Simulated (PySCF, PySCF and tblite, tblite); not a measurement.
# C6H10NS−: conformers and averaged spectra

Aim: find the conformers of C6H10NS− (`C=C([S-])C/C=C\CN`), weigh them, and average their properties.

Programs: PySCF 2.14.0 with density-fitted response routines of our own, and tblite 0.8.0. All values are computed, except where a source is named. Atoms count from 0 throughout.

### 1 The molecule as given

18 atoms, charge -1, multiplicity 1; geometry from: MMFF94s geometry.

Bonds of the start (Å): C0–C1 1.36, C0–H8 1.08, C0–H9 1.07, C1–C3 1.52, C1–S2 1.74, C3–C4 1.50, C3–H10 1.10, C3–H11 1.11, C4–C5 1.35, C4–H12 1.08, C5–C6 1.49, C5–H13 1.08, C6–H14 1.10, C6–H15 1.10, C6–N7 1.46, N7–H16 1.02, N7–H17 1.03.

### 2 GFN2-xTB relaxation, conformer 1

Job settings and geometry (Å):

```
{"job": {"xc": "GFN2-xTB", "basis": "xTB", "kind": "relax"}, "charge": -1, "multiplicity": 1}
C      3.051500     0.443900    -0.500500
C      1.794100     0.605300    -0.018900
S      1.127900     2.119200     0.514300
C      0.913200    -0.626700     0.150900
C     -0.002300    -0.851700    -1.015400
C     -1.343100    -0.710400    -1.044600
C     -2.200500    -0.319100     0.112300
N     -2.285000     1.128100     0.243400
H      3.701600     1.302400    -0.611700
H      3.421400    -0.522000    -0.792000
H      0.361800    -0.589700     1.105400
H      1.537800    -1.534800     0.254000
H      0.501400    -1.089300    -1.943200
H     -1.847900    -0.850700    -1.991500
H     -1.852000    -0.751200     1.057200
H     -3.208100    -0.727700    -0.035300
H     -2.324800     1.538100    -0.689300
H     -1.355900     1.442700     0.557300
```

Started as:

```sh
$ OMP_NUM_THREADS=1 python ens_run.py task.json out
```

One launch serves the whole session.

The log of the run:

```text
step      E/eV     max force
  0    -660.19454    1.540
  1    -660.23691    1.229
  2    -660.26247    0.391
  3    -660.28049    0.366
  4    -660.29089    0.371
  5    -660.29576    0.209
  6    -660.29942    0.154
  7    -660.30349    0.275
  8    -660.30754    0.247
  9    -660.31072    0.133
 10    -660.31362    0.157
 11    -660.31663    0.187
 12    -660.31978    0.201
 13    -660.32253    0.118
 14    -660.32473    0.110
 15    -660.32677    0.148
 16    -660.32907    0.188
 17    -660.33152    0.147
 18    -660.33367    0.119
 19    -660.33537    0.096
 20    -660.33680    0.117
 21    -660.33813    0.108
 22    -660.33931    0.077
 23    -660.34014    0.057
 24    -660.34061    0.047
 25    -660.34089    0.042
 26    -660.34111    0.035
 27    -660.34111    0.034
 28    -660.34120    0.028
 29    -660.34135    0.030
 30    -660.34140    0.025
 31    -660.34151    0.042
 32    -660.34165    0.035
 33    -660.34171    0.024
 34    -660.34179    0.022
 35    -660.34187    0.041
 36    -660.34196    0.033
 37    -660.34204    0.027
 38    -660.34211    0.027
 39    -660.34219    0.030
 40    -660.34226    0.028
 41    -660.34231    0.016
 42    -660.34235    0.012
 43    -660.34238    0.020
 44    -660.34241    0.019
 45    -660.34244    0.010
 46    -660.34245    0.011
 47    -660.34248    0.015
 48    -660.34250    0.016
 49    -660.34252    0.014
 50    -660.34254    0.011
 51    -660.34256    0.014
 52    -660.34259    0.019
 53    -660.34262    0.016
 54    -660.34265    0.012
 55    -660.34267    0.012
 56    -660.34269    0.015
 57    -660.34272    0.018
 58    -660.34274    0.018
 59    -660.34278    0.018
 60    -660.34283    0.025
 61    -660.34289    0.030
 62    -660.34295    0.019
 63    -660.34298    0.014
 64    -660.34301    0.013
 65    -660.34305    0.025
 66    -660.34310    0.027
 67    -660.34314    0.020
 68    -660.34318    0.019
 69    -660.34323    0.022
 70    -660.34329    0.037
 71    -660.34338    0.040
 72    -660.34347    0.027
 73    -660.34354    0.019
 74    -660.34361    0.027
 75    -660.34369    0.036
 76    -660.34378    0.029
 77    -660.34383    0.015
 78    -660.34387    0.011
 79    -660.34390    0.019
 80    -660.34392    0.017
 81    -660.34395    0.010
 82    -660.34396    0.007
 83    -660.34398    0.010
 84    -660.34399    0.010
 85    -660.34399    0.008
 86    -660.34400    0.005
 87    -660.34401    0.009
 88    -660.34402    0.010
 89    -660.34403    0.006
 90    -660.34403    0.004
```

Gain 0.149 eV; displacement 0.14 Å root mean square.

GFN2-xTB relaxation, conformer 2:

Job settings and geometry (Å):

```
{"job": {"xc": "GFN2-xTB", "basis": "xTB", "kind": "relax"}, "charge": -1, "multiplicity": 1}
C      2.855400     0.486200     0.744700
C      1.645400     0.803700     0.202900
S      0.768400     2.258400     0.563800
C      1.030600    -0.146100    -0.818900
C      0.199800    -1.242900    -0.161500
C     -1.140500    -1.254200    -0.020500
C     -2.076900    -0.169500    -0.443500
N     -2.431900     0.630400     0.730100
H      3.322200     1.152400     1.462200
H      3.363200    -0.425100     0.492500
H      1.828400    -0.650600    -1.381100
H      0.464000     0.389200    -1.574300
H      0.766900    -2.062500     0.262400
H     -1.582000    -2.085400     0.514500
H     -2.982700    -0.616900    -0.863000
H     -1.659500     0.472000    -1.204600
H     -2.849000     1.497800     0.391800
H     -1.530300     0.969300     1.090900
```

The log of the run:

```text
step      E/eV     max force
  0    -660.09364    1.402
  1    -660.14945    1.045
  2    -660.17449    0.348
  3    -660.19131    0.382
  4    -660.20517    0.405
  5    -660.21159    0.220
  6    -660.21579    0.156
  7    -660.21913    0.183
  8    -660.22184    0.141
  9    -660.22368    0.101
 10    -660.22525    0.100
 11    -660.22687    0.101
 12    -660.22879    0.113
 13    -660.23098    0.116
 14    -660.23341    0.117
 15    -660.23597    0.132
 16    -660.23870    0.142
 17    -660.24160    0.129
 18    -660.24430    0.147
 19    -660.24628    0.118
 20    -660.24754    0.082
 21    -660.24842    0.078
 22    -660.24917    0.061
 23    -660.24983    0.059
 24    -660.25038    0.055
 25    -660.25081    0.053
 26    -660.25119    0.058
 27    -660.25153    0.049
 28    -660.25182    0.045
 29    -660.25205    0.037
 30    -660.25205    0.037
 31    -660.25214    0.030
 32    -660.25233    0.032
 33    -660.25240    0.032
 34    -660.25256    0.028
 35    -660.25270    0.033
 36    -660.25281    0.034
 37    -660.25293    0.038
 38    -660.25307    0.037
 39    -660.25322    0.034
 40    -660.25339    0.039
 41    -660.25357    0.037
 42    -660.25378    0.038
 43    -660.25400    0.037
 44    -660.25421    0.038
 45    -660.25442    0.042
 46    -660.25462    0.050
 47    -660.25482    0.041
 48    -660.25501    0.034
 49    -660.25520    0.038
 50    -660.25541    0.037
 51    -660.25564    0.035
 52    -660.25588    0.042
 53    -660.25612    0.043
 54    -660.25639    0.042
 55    -660.25670    0.046
 56    -660.25705    0.051
 57    -660.25742    0.059
 58    -660.25776    0.058
 59    -660.25803    0.040
 60    -660.25822    0.027
 61    -660.25838    0.024
 62    -660.25850    0.028
 63    -660.25859    0.025
 64    -660.25867    0.020
 65    -660.25877    0.024
 66    -660.25890    0.030
 67    -660.25905    0.029
 68    -660.25920    0.030
 69    -660.25933    0.025
 70    -660.25942    0.023
 71    -660.25951    0.019
 72    -660.25959    0.024
 73    -660.25965    0.025
 74    -660.25971    0.017
 75    -660.25975    0.015
 76    -660.25979    0.017
 77    -660.25983    0.021
 78    -660.25988    0.016
 79    -660.25992    0.017
 80    -660.25996    0.016
 81    -660.26000    0.017
 82    -660.26003    0.015
 83    -660.26005    0.010
 84    -660.26006    0.009
 85    -660.26008    0.011
 86    -660.26010    0.012
 87    -660.26012    0.011
 88    -660.26014    0.009
 89    -660.26015    0.009
 90    -660.26016    0.008
 91    -660.26017    0.007
 92    -660.26018    0.009
 93    -660.26018    0.007
 94    -660.26019    0.005
 95    -660.26020    0.005
 96    -660.26020    0.004
```

The energy fell by 0.167 eV, and the atoms moved 0.17 Å (root mean square).

### 3 GFN2-xTB relaxation, conformer 3

Job settings and geometry (Å):

```
{"job": {"xc": "GFN2-xTB", "basis": "xTB", "kind": "relax"}, "charge": -1, "multiplicity": 1}
C      1.787900     0.259700     1.563200
C      1.969200     0.465200     0.236200
S      3.232900     1.508900    -0.386800
C      1.111500    -0.199900    -0.843000
C      0.108700    -1.222600    -0.322100
C     -1.226600    -1.060100    -0.235100
C     -1.993500     0.165500    -0.619800
N     -1.900400     1.184100     0.425500
H      2.420600     0.758900     2.289400
H      0.999300    -0.381300     1.960100
H      1.759100    -0.743000    -1.543900
H      0.598100     0.567600    -1.413400
H      0.543500    -2.158600     0.010500
H     -1.802300    -1.882500     0.169000
H     -3.048300    -0.107100    -0.750900
H     -1.662100     0.569000    -1.564100
H     -1.953600     0.730500     1.335200
H     -0.952600     1.551900     0.387700
```

The log of the run:

```text
step      E/eV     max force
  0    -660.10235    1.468
  1    -660.16093    0.904
  2    -660.18037    0.327
  3    -660.18972    0.321
  4    -660.19813    0.177
  5    -660.20183    0.196
  6    -660.20540    0.157
  7    -660.20782    0.146
  8    -660.20948    0.095
  9    -660.21062    0.089
 10    -660.21170    0.085
 11    -660.21278    0.084
 12    -660.21395    0.078
 13    -660.21518    0.092
 14    -660.21637    0.076
 15    -660.21743    0.073
 16    -660.21846    0.085
 17    -660.21963    0.095
 18    -660.22091    0.098
 19    -660.22211    0.082
 20    -660.22313    0.075
 21    -660.22401    0.075
 22    -660.22479    0.087
 23    -660.22541    0.059
 24    -660.22587    0.050
 25    -660.22627    0.049
 26    -660.22667    0.065
 27    -660.22705    0.064
 28    -660.22737    0.058
 29    -660.22769    0.041
 30    -660.22802    0.060
 31    -660.22832    0.059
 32    -660.22853    0.034
 33    -660.22853    0.034
 34    -660.22861    0.023
 35    -660.22884    0.025
 36    -660.22890    0.027
 37    -660.22903    0.033
 38    -660.22918    0.029
 39    -660.22936    0.032
 40    -660.22957    0.038
 41    -660.22984    0.048
 42    -660.23018    0.051
 43    -660.23060    0.053
 44    -660.23107    0.053
 45    -660.23155    0.052
 46    -660.23206    0.062
 47    -660.23261    0.059
 48    -660.23318    0.061
 49    -660.23371    0.055
 50    -660.23419    0.055
 51    -660.23469    0.064
 52    -660.23526    0.068
 53    -660.23582    0.065
 54    -660.23627    0.061
 55    -660.23666    0.054
 56    -660.23706    0.056
 57    -660.23754    0.062
 58    -660.23806    0.068
 59    -660.23856    0.059
 60    -660.23904    0.064
 61    -660.23951    0.057
 62    -660.23996    0.049
 63    -660.24041    0.059
 64    -660.24090    0.051
 65    -660.24149    0.070
 66    -660.24209    0.070
 67    -660.24255    0.046
 68    -660.24281    0.035
 69    -660.24297    0.035
 70    -660.24312    0.032
 71    -660.24332    0.030
 72    -660.24351    0.033
 73    -660.24367    0.029
 74    -660.24380    0.029
 75    -660.24393    0.034
 76    -660.24406    0.029
 77    -660.24416    0.023
 78    -660.24422    0.018
 79    -660.24426    0.017
 80    -660.24433    0.022
 81    -660.24441    0.026
 82    -660.24448    0.025
 83    -660.24452    0.016
 84    -660.24454    0.014
 85    -660.24458    0.019
 86    -660.24462    0.021
 87    -660.24467    0.017
 88    -660.24470    0.012
 89    -660.24471    0.010
 90    -660.24473    0.012
 91    -660.24476    0.013
 92    -660.24479    0.012
 93    -660.24482    0.012
 94    -660.24485    0.014
 95    -660.24488    0.016
 96    -660.24491    0.016
 97    -660.24494    0.015
 98    -660.24497    0.014
 99    -660.24500    0.014
100    -660.24505    0.021
101    -660.24514    0.028
102    -660.24525    0.027
103    -660.24535    0.025
104    -660.24544    0.022
105    -660.24552    0.022
106    -660.24562    0.033
107    -660.24572    0.024
108    -660.24579    0.018
109    -660.24583    0.016
110    -660.24586    0.013
111    -660.24589    0.011
112    -660.24591    0.012
113    -660.24593    0.010
114    -660.24595    0.013
115    -660.24599    0.016
116    -660.24603    0.016
117    -660.24606    0.016
118    -660.24609    0.017
119    -660.24612    0.018
120    -660.24615    0.015
121    -660.24618    0.014
122    -660.24620    0.009
123    -660.24621    0.011
124    -660.24623    0.009
125    -660.24624    0.005
126    -660.24624    0.004
127    -660.24624    0.004
```

Gain 0.144 eV; displacement 0.26 Å root mean square.

GFN2-xTB relaxation, conformer 4:

Job settings and geometry (Å):

```
{"job": {"xc": "GFN2-xTB", "basis": "xTB", "kind": "relax"}, "charge": -1, "multiplicity": 1}
C     -2.113400    -0.142100    -1.311700
C     -2.038100     0.699600    -0.268100
S     -2.923000     2.179800    -0.089100
C     -1.124000     0.318300     0.900100
C      0.215600     1.002200     0.850400
C      1.420600     0.462100     0.612500
C      1.741700    -0.974400     0.378600
N      1.984200    -1.203700    -1.033800
H     -2.768300     0.096400    -2.144100
H     -1.561000    -1.061900    -1.354900
H     -1.002500    -0.779700     0.931500
H     -1.602200     0.550400     1.870500
H      0.144500     2.086100     0.979400
H      2.277700     1.142700     0.580000
H      0.947600    -1.637900     0.734400
H      2.639200    -1.240200     0.959100
H      1.107200    -0.969200    -1.517000
H      2.645600    -0.522100    -1.370900
```

The log of the run:

```text
step      E/eV     max force
  0    -660.09410    1.387
  1    -660.14854    0.772
  2    -660.17019    0.404
  3    -660.18312    0.264
  4    -660.19136    0.181
  5    -660.19586    0.136
  6    -660.19808    0.141
  7    -660.20026    0.113
  8    -660.20210    0.102
  9    -660.20360    0.101
 10    -660.20480    0.080
 11    -660.20605    0.069
 12    -660.20727    0.085
 13    -660.20822    0.078
 14    -660.20888    0.054
 15    -660.20950    0.059
 16    -660.21023    0.071
 17    -660.21100    0.067
 18    -660.21173    0.072
 19    -660.21241    0.066
 20    -660.21309    0.063
 21    -660.21380    0.068
 22    -660.21457    0.064
 23    -660.21539    0.062
 24    -660.21625    0.075
 25    -660.21700    0.069
 26    -660.21754    0.059
 27    -660.21791    0.040
 28    -660.21791    0.040
 29    -660.21806    0.036
 30    -660.21845    0.028
 31    -660.21855    0.028
 32    -660.21883    0.031
 33    -660.21895    0.034
 34    -660.21908    0.028
 35    -660.21920    0.028
 36    -660.21935    0.028
 37    -660.21950    0.029
 38    -660.21968    0.036
 39    -660.21989    0.036
 40    -660.22012    0.034
 41    -660.22037    0.044
 42    -660.22067    0.041
 43    -660.22103    0.046
 44    -660.22147    0.060
 45    -660.22197    0.058
 46    -660.22252    0.066
 47    -660.22310    0.060
 48    -660.22372    0.066
 49    -660.22437    0.067
 50    -660.22513    0.061
 51    -660.22606    0.077
 52    -660.22718    0.085
 53    -660.22837    0.095
 54    -660.22958    0.091
 55    -660.23078    0.079
 56    -660.23185    0.085
 57    -660.23266    0.076
 58    -660.23299    0.094
 59    -660.23358    0.053
 60    -660.23398    0.046
 61    -660.23482    0.043
 62    -660.23519    0.050
 63    -660.23565    0.044
 64    -660.23594    0.043
 65    -660.23618    0.042
 66    -660.23639    0.039
 67    -660.23662    0.041
 68    -660.23684    0.033
 69    -660.23706    0.043
 70    -660.23729    0.050
 71    -660.23752    0.044
 72    -660.23773    0.033
 73    -660.23788    0.023
 74    -660.23798    0.023
 75    -660.23807    0.023
 76    -660.23818    0.028
 77    -660.23831    0.026
 78    -660.23842    0.029
 79    -660.23853    0.031
 80    -660.23865    0.028
 81    -660.23882    0.028
 82    -660.23902    0.030
 83    -660.23921    0.036
 84    -660.23941    0.037
 85    -660.23965    0.044
 86    -660.23994    0.054
 87    -660.24025    0.052
 88    -660.24053    0.040
 89    -660.24082    0.039
 90    -660.24117    0.042
 91    -660.24164    0.039
 92    -660.24208    0.042
 93    -660.24231    0.054
 94    -660.24262    0.040
 95    -660.24286    0.027
 96    -660.24309    0.023
 97    -660.24320    0.026
 98    -660.24340    0.032
 99    -660.24354    0.032
100    -660.24380    0.033
101    -660.24403    0.035
102    -660.24426    0.044
103    -660.24445    0.042
104    -660.24465    0.030
105    -660.24483    0.028
106    -660.24499    0.032
107    -660.24517    0.030
108    -660.24538    0.032
109    -660.24559    0.032
110    -660.24577    0.028
111    -660.24591    0.034
112    -660.24602    0.029
113    -660.24615    0.022
114    -660.24623    0.018
115    -660.24631    0.017
116    -660.24638    0.016
117    -660.24644    0.013
118    -660.24648    0.015
119    -660.24651    0.015
120    -660.24655    0.016
121    -660.24660    0.015
122    -660.24665    0.014
123    -660.24670    0.015
124    -660.24674    0.018
125    -660.24680    0.017
126    -660.24689    0.026
127    -660.24700    0.038
128    -660.24714    0.043
129    -660.24730    0.036
130    -660.24748    0.033
131    -660.24768    0.033
132    -660.24790    0.031
133    -660.24811    0.041
134    -660.24834    0.039
135    -660.24866    0.034
136    -660.24896    0.032
137    -660.24922    0.036
138    -660.24950    0.041
139    -660.24984    0.049
140    -660.25034    0.055
141    -660.25097    0.082
142    -660.25153    0.076
143    -660.25230    0.066
144    -660.25294    0.067
145    -660.25348    0.053
146    -660.25396    0.051
147    -660.25435    0.045
148    -660.25466    0.039
149    -660.25493    0.051
150    -660.25525    0.050
151    -660.25577    0.055
152    -660.25629    0.051
153    -660.25666    0.047
154    -660.25696    0.036
155    -660.25721    0.042
156    -660.25738    0.028
157    -660.25750    0.018
158    -660.25756    0.016
159    -660.25761    0.021
160    -660.25765    0.016
161    -660.25770    0.017
162    -660.25773    0.012
163    -660.25776    0.015
164    -660.25779    0.015
165    -660.25783    0.014
166    -660.25787    0.014
167    -660.25790    0.013
168    -660.25793    0.011
169    -660.25795    0.016
170    -660.25797    0.014
171    -660.25799    0.009
172    -660.25800    0.010
173    -660.25801    0.008
174    -660.25802    0.008
175    -660.25803    0.006
176    -660.25803    0.004
```

Relaxing gained 0.164 eV and moved the atoms by 0.55 Å on average (rms).

### 4 Shieldings, conformer 1: PBE0/pcSseg-1

Job settings and geometry (Å):

```
{"job": {"xc": "PBE0", "basis": "pcSseg-1", "kind": "nmr", "pop": true}, "charge": -1, "multiplicity": 1}
C      2.914968     0.491185    -0.567188
C      1.718020     0.555563     0.032983
S      1.002899     2.004940     0.599603
C      0.906612    -0.723051     0.228777
C      0.049580    -0.927756    -0.971912
C     -1.262469    -0.735078    -1.057165
C     -2.156994    -0.278658     0.065497
N     -2.162645     1.165288     0.279244
H      3.508165     1.375279    -0.733904
H      3.338250    -0.448857    -0.898330
H      0.305499    -0.628787     1.133532
H      1.594962    -1.569786     0.339455
H      0.598166    -1.196186    -1.870121
H     -1.748759    -0.842935    -2.022472
H     -1.853446    -0.740246     1.010271
H     -3.190467    -0.590023    -0.143958
H     -2.362305     1.629379    -0.604511
H     -1.208795     1.466046     0.532443
```

The log of the run:

```text
coarse grid: 15408 points
cycle   1  E = -686.9033646820  dE =  9.020e-01  |g| = 5.736e-01  |ddm| = 3.886e+00
cycle   2  E = -686.9120458976  dE = -8.681e-03  |g| = 6.035e-01  |ddm| = 1.726e+00
cycle   3  E = -687.0061477948  dE = -9.410e-02  |g| = 6.784e-02  |ddm| = 8.657e-01
cycle   4  E = -687.0067615124  dE = -6.137e-04  |g| = 4.106e-02  |ddm| = 9.314e-02
cycle   5  E = -687.0071352722  dE = -3.738e-04  |g| = 8.643e-03  |ddm| = 4.168e-02
cycle   6  E = -687.0071499575  dE = -1.469e-05  |g| = 4.797e-03  |ddm| = 1.267e-02
cycle   7  E = -687.0071554641  dE = -5.507e-06  |g| = 6.972e-04  |ddm| = 5.207e-03
final grid: 143712 points
cycle   8  E = -687.0564520002  dE = -4.633e-05  |g| = 9.953e-03  |ddm| = 4.138e-02
cycle   9  E = -687.0564291602  dE =  2.284e-05  |g| = 1.348e-02  |ddm| = 2.569e-02
cycle  10  E = -687.0564769237  dE = -4.776e-05  |g| = 1.617e-03  |ddm| = 1.781e-02
cycle  11  E = -687.0564776520  dE = -7.283e-07  |g| = 3.857e-04  |ddm| = 2.598e-03
cycle  12  E = -687.0564776845  dE = -3.244e-08  |g| = 1.455e-04  |ddm| = 4.798e-04
cycle  13  E = -687.0564776895  dE = -5.000e-09  |g| = 4.958e-05  |ddm| = 1.763e-04
cycle  14  E = -687.0564776901  dE = -6.005e-10  |g| = 1.034e-05  |ddm| = 6.416e-05
converged SCF energy = -687.0564776901

GIAO shielding tensors (ppm)
atom      isotropic    diamagn.    paramagn.     s11        s22        s33       span
  0 C       90.837     251.172    -160.335     -7.793    131.122    149.184    156.977
  1 C       12.339     255.770    -243.432   -111.586      3.723    144.878    256.464
  2 S      476.699    1058.566    -581.867    297.119    502.093    630.886    333.768
  3 C      135.129     246.188    -111.059    105.429    125.870    174.088     68.660
  4 C       42.716     256.028    -213.312    -70.852     57.214    141.786    212.638
  5 C       52.575     256.688    -204.114    -64.174     72.976    148.921    213.095
  6 C      142.004     243.001    -100.997    115.100    146.376    164.536     49.435
  7 N      190.266     319.557    -129.291    148.906    206.606    215.285     66.379
  8 H       27.210      31.651      -4.441     24.707     25.093     31.830      7.123
  9 H       27.366      32.469      -5.103     22.820     25.739     33.540     10.720
 10 H       28.770      31.540      -2.770     27.605     28.691     30.014      2.410
 11 H       28.736      31.764      -3.028     25.157     27.719     33.334      8.177
 12 H       25.908      32.897      -6.989     22.828     25.907     28.987      6.159
 13 H       26.181      32.525      -6.344     23.330     26.655     28.559      5.229
 14 H       28.314      30.174      -1.860     25.027     27.533     32.382      7.354
 15 H       29.083      28.902       0.181     23.839     28.356     35.054     11.215
 16 H       31.701      32.990      -1.288     26.139     30.565     38.400     12.261
 17 H       26.204      28.868      -2.663     16.476     20.241     41.897     25.420
```

Run time: 56 s. Hardware: 1 thread of Arm Neoverse N1, shared host; peak memory 0.85 GiB.

In short: HOMO -0.37 eV, LUMO 4.00 eV.

[end of part 1 of 2]
